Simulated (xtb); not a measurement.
# GFN0-xTB run of CH8BSSi− (SMILES [BH3-]CS[SiH3])

What is the energy change on altering one bond length of CH8BSSi− at GFN0-xTB? 

The results are computed with xtb 6.7.1.

1 further run of the same task is left out (set aside as unsound or not needed).

## 1. The molecule

CH8BSSi−: 12 atoms, total charge -1, spin state singlet. SMILES: `[BH3-]CS[SiH3]`. Geometry: relaxed at GFN2-xTB. This is one conformer, not always the lowest.

Bond lengths: B1–C2 1.650 Å, C2–S3 1.847 Å, S3–Si4 2.101 Å, B1–H5 1.214 Å, B1–H6 1.214 Å, B1–H7 1.224 Å, C2–H8 1.094 Å, C2–H9 1.094 Å, Si4–H10 1.468 Å, Si4–H11 1.460 Å, Si4–H12 1.468 Å. Some angles: B1–C2–S3 115.1°, C2–S3–Si4 98.9°, B1–C2–H8 111.8°, B1–C2–H9 111.8°, S3–C2–H8 104.9°, S3–C2–H9 104.9°, C2–B1–H5 110.4°, C2–B1–H6 110.3°, C2–B1–H7 105.0°, S3–Si4–H10 112.9°.

## 2. Energy and gradient at GFN0-xTB

Input file .CHRG:

```
-1
```

Input file .UHF:

```
0
```

Input file mol.coord:

```
$coord
     -0.447732810708      4.155224289133      0.541803377191  b
     -0.570924056772      1.113369940846     -0.132526493120  c
      2.102981717790     -0.777735683851      1.074441582678  s
      0.982393023148     -4.346370086639     -0.256171273454  si
      1.417483566082      5.106191166829     -0.393781129850  h
     -0.471694537968      4.470033764235      2.813159692685  h
     -2.356337299318      5.055263047770     -0.403928959139  h
     -2.255595999615      0.217885422169      0.663520636879  h
     -0.579994742170      0.777244355059     -2.172542536437  h
      0.758630552731     -4.445618502705     -3.018894175873  h
      2.892679368010     -6.175001365656      0.530578404011  h
     -1.471869883949     -5.150486347190      0.754321977167  h
$end
```

Command:

```sh
$ xtb mol.coord --grad --gfn0 > mol.out 2> xtb.err
```

Standard output:

```text
* xtb version 6.7.1
   ID    Z sym.   atoms
    1    5 b      1
    2    6 c      2
    3   16 s      3
    4   14 si     4
    5    1 h      5-12

           -------------------------------------------------
          |                Calculation Setup                |
           -------------------------------------------------

          program call               : xtb mol.coord --grad --gfn0
          coordinate file            : mol.coord
          omp threads                :                     1

########################################################################
[WARNING] Please study the warnings concerning your input carefully
-1- prog_main_parseArguments: The use of '--gfn0' is discouraged, please use '--gfn 0' next time
########################################################################

           -------------------------------------------------
          |                 G F N 0 - x T B                 |
           -------------------------------------------------

      * Hamiltonian:
        H0-scaling (s, p, d)           2.000000    2.486800    2.270000
        zeta-weighting                 1.000000
      * Dispersion:
        s8                             2.850000
        a1                             0.800000
        a2                             4.600000
        s9                             0.000000
      * Repulsion:
        kExp                           1.500000
        rExp                           1.000000
      * Coulomb:
        alpha                          0.000000
        third order                    atomic
        anisotropic                    false
      * Polar bond correction:
        rad-shift                      0.053700
        strength                      -0.012900
        en-exp                         3.484700
        en-scale                       0.509700

          ...................................................
          :                      SETUP                      :
          :.................................................:
          :  # basis functions                  44          :
          :  # atomic orbitals                  42          :
          :  # shells                           26          :
          :  # electrons                        26          :
          :  electronic temp.          300.0000000     K    :
          :  accuracy                    1.0000000          :
          :  -> integral cutoff          0.2500000E+02      :
          :  -> integral neglect         0.1000000E-07      :
          ...................................................
  Checking positiv definite overlap ...  done.

         #    Occupation            Energy/Eh            Energy/eV
      -------------------------------------------------------------
         1        2.0000           -0.7496901             -20.4001
       ...           ...                  ...                  ...
         7        2.0000           -0.4742103             -12.9039
         8        2.0000           -0.4734556             -12.8834
         9        2.0000           -0.4691669             -12.7667
        10        2.0000           -0.4681108             -12.7379
        11        2.0000           -0.4592849             -12.4978
        12        2.0000           -0.4241821             -11.5426
        13        2.0000           -0.4136275             -11.2554 (HOMO)
        14                         -0.2470263              -6.7219 (LUMO)
        15                         -0.2207922              -6.0081
        16                         -0.2206174              -6.0033
        17                         -0.2009993              -5.4695
        18                         -0.1373868              -3.7385
       ...                                ...                  ...
        42                          0.9268515              25.2209
      -------------------------------------------------------------
                  HL-Gap            0.1666011 Eh            4.5334 eV
             Fermi-level            0.0000000 Eh            0.0000 eV

 EHT (total)                   0 d,  0 h,  0 min,  0.002 sec
 EHT setup                      ...        0 min,  0.000 sec (  1.940%)
 Coordination number            ...        0 min,  0.000 sec (  1.009%)
 EEQ model density              ...        0 min,  0.000 sec (  1.257%)
 D4 Dispersion                  ...        0 min,  0.000 sec (  3.469%)
 Integral evaluation            ...        0 min,  0.001 sec ( 30.912%)
 Cholesky factorization         ...        0 min,  0.000 sec (  1.032%)
 Zeroth order Hamiltonian       ...        0 min,  0.000 sec ( 10.039%)
 Gradient calculation           ...        0 min,  0.001 sec ( 47.455%)

         :::::::::::::::::::::::::::::::::::::::::::::::::::::
         ::                     SUMMARY                     ::
         :::::::::::::::::::::::::::::::::::::::::::::::::::::
         :: total energy             -14.518411232558 Eh    ::
         :: gradient norm              0.023560683701 Eh/a0 ::
         :: HOMO-LUMO gap              4.533447990873 eV    ::
         ::.................................................::
         :: H0 energy                -13.467305946985 Eh    ::
         :: repulsion energy           0.126685743528 Eh    ::
         :: electrostat energy        -1.161309308216 Eh    ::
         :: -> Gsolv                   0.000000000000 Eh    ::
         ::    -> Gsasa                0.000000000000 Eh    ::
         ::    -> Gshift               0.000000000000 Eh    ::
         :: dispersion energy         -0.003619581684 Eh    ::
         :: short-range corr.         -0.012862139201 Eh    ::
         :: add. restraining           0.000000000000 Eh    ::
         :: total charge              -1.000000000000 e     ::
         :::::::::::::::::::::::::::::::::::::::::::::::::::::

           -------------------------------------------------
          |                Property Printout                |
           -------------------------------------------------

    * Orbital Energies and Occupations

         #    Occupation            Energy/Eh            Energy/eV
      -------------------------------------------------------------
         1        2.0000           -0.7496901             -20.4001
         2        2.0000           -0.6166854             -16.7809
         3        2.0000           -0.6054775             -16.4759
         4        2.0000           -0.5433628             -14.7857
         5        2.0000           -0.5360475             -14.5866
         6        2.0000           -0.5003516             -13.6153
         7        2.0000           -0.4742103             -12.9039
         8        2.0000           -0.4734556             -12.8834
         9        2.0000           -0.4691669             -12.7667
        10        2.0000           -0.4681108             -12.7379
        11        2.0000           -0.4592849             -12.4978
        12        2.0000           -0.4241821             -11.5426
        13        2.0000           -0.4136275             -11.2554 (HOMO)
        14                         -0.2470263              -6.7219 (LUMO)
        15                         -0.2207922              -6.0081
        16                         -0.2206174              -6.0033
        17                         -0.2009993              -5.4695
        18                         -0.1373868              -3.7385
        19                         -0.1074649              -2.9243
        20                         -0.1011063              -2.7512
        21                         -0.1008364              -2.7439
        22                         -0.0971614              -2.6439
        23                         -0.0938728              -2.5544
        24                         -0.0889862              -2.4214
       ...                                ...                  ...
        42                          0.9268515              25.2209
      -------------------------------------------------------------
                  HL-Gap            0.1666011 Eh            4.5334 eV
             Fermi-level            0.0000000 Eh            0.0000 eV

     #   Z          covCN         q      C6AA      α(0)
     1   5 b        3.642    -0.236    41.830    10.385
     2   6 c        3.702    -0.114    25.537     7.309
     3  16 s        1.851    -0.325   152.453    20.818
     4  14 si       3.635     0.465   138.966    21.823
     5   1 h        0.919    -0.021     3.442     2.902
     6   1 h        0.919    -0.020     3.439     2.900
     7   1 h        0.913    -0.038     3.804     3.051
     8   1 h        0.924    -0.010     3.246     2.817
     9   1 h        0.924    -0.011     3.250     2.819
    10   1 h        0.917    -0.225    12.889     5.615
    11   1 h        0.919    -0.241    14.444     5.944
    12   1 h        0.917    -0.225    12.870     5.611

 Mol. C6AA /au·bohr⁶  :       3107.954791
 Mol. C8AA /au·bohr⁸  :     104667.324624
 Mol. α(0) /au        :         91.994517

Wiberg/Mayer (AO) data.
largest (>0.10) Wiberg bond orders for each atom

 ---------------------------------------------------------------------------
     #   Z sym  total        # sym  WBO       # sym  WBO       # sym  WBO
 ---------------------------------------------------------------------------
     1   5 b    3.425 --     2 c    0.852     5 h    0.851     6 h    0.851
                             7 h    0.846
     2   6 c    3.822 --     9 h    0.977     8 h    0.977     3 s    0.962
                             1 b    0.852
     3  16 s    2.172 --     4 si   1.139     2 c    0.962
     4  14 si   3.893 --     3 s    1.139    12 h    0.890    10 h    0.890
                            11 h    0.887
     5   1 h    0.849 --     1 b    0.851
     6   1 h    0.849 --     1 b    0.851
     7   1 h    0.849 --     1 b    0.846
     8   1 h    0.991 --     2 c    0.977
     9   1 h    0.991 --     2 c    0.977
    10   1 h    0.907 --     4 si   0.890
    11   1 h    0.907 --     4 si   0.887
    12   1 h    0.907 --     4 si   0.890
 ---------------------------------------------------------------------------

Topologies differ in total number of bonds
Writing topology from bond orders to xtbtopo.mol

 dipole moment from electron density (au)
     X       Y       Z
  -0.2249  -3.5049  -0.8109  total (Debye):    9.162

           -------------------------------------------------
          | TOTAL ENERGY              -14.518411232558 Eh   |
          | GRADIENT NORM               0.023560683701 Eh/α |
          | HOMO-LUMO GAP               4.533447990873 eV   |
           -------------------------------------------------

------------------------------------------------------------------------
------------------------------------------------------------------------
 total:
 * wall-time:     0 d,  0 h,  0 min,  0.009 sec
 *  cpu-time:     0 d,  0 h,  0 min,  0.009 sec
 * ratio c/w:     1.000 speedup
 SCF:
 * wall-time:     0 d,  0 h,  0 min,  0.003 sec
 *  cpu-time:     0 d,  0 h,  0 min,  0.003 sec
 * ratio c/w:     1.000 speedup
```

Standard error:

```text
normal termination of xtb
```

Wall time 0.026 s (1 thread of Intel Xeon 6975P-C (Granite Rapids), shared host).

[end of part 1 of 2]
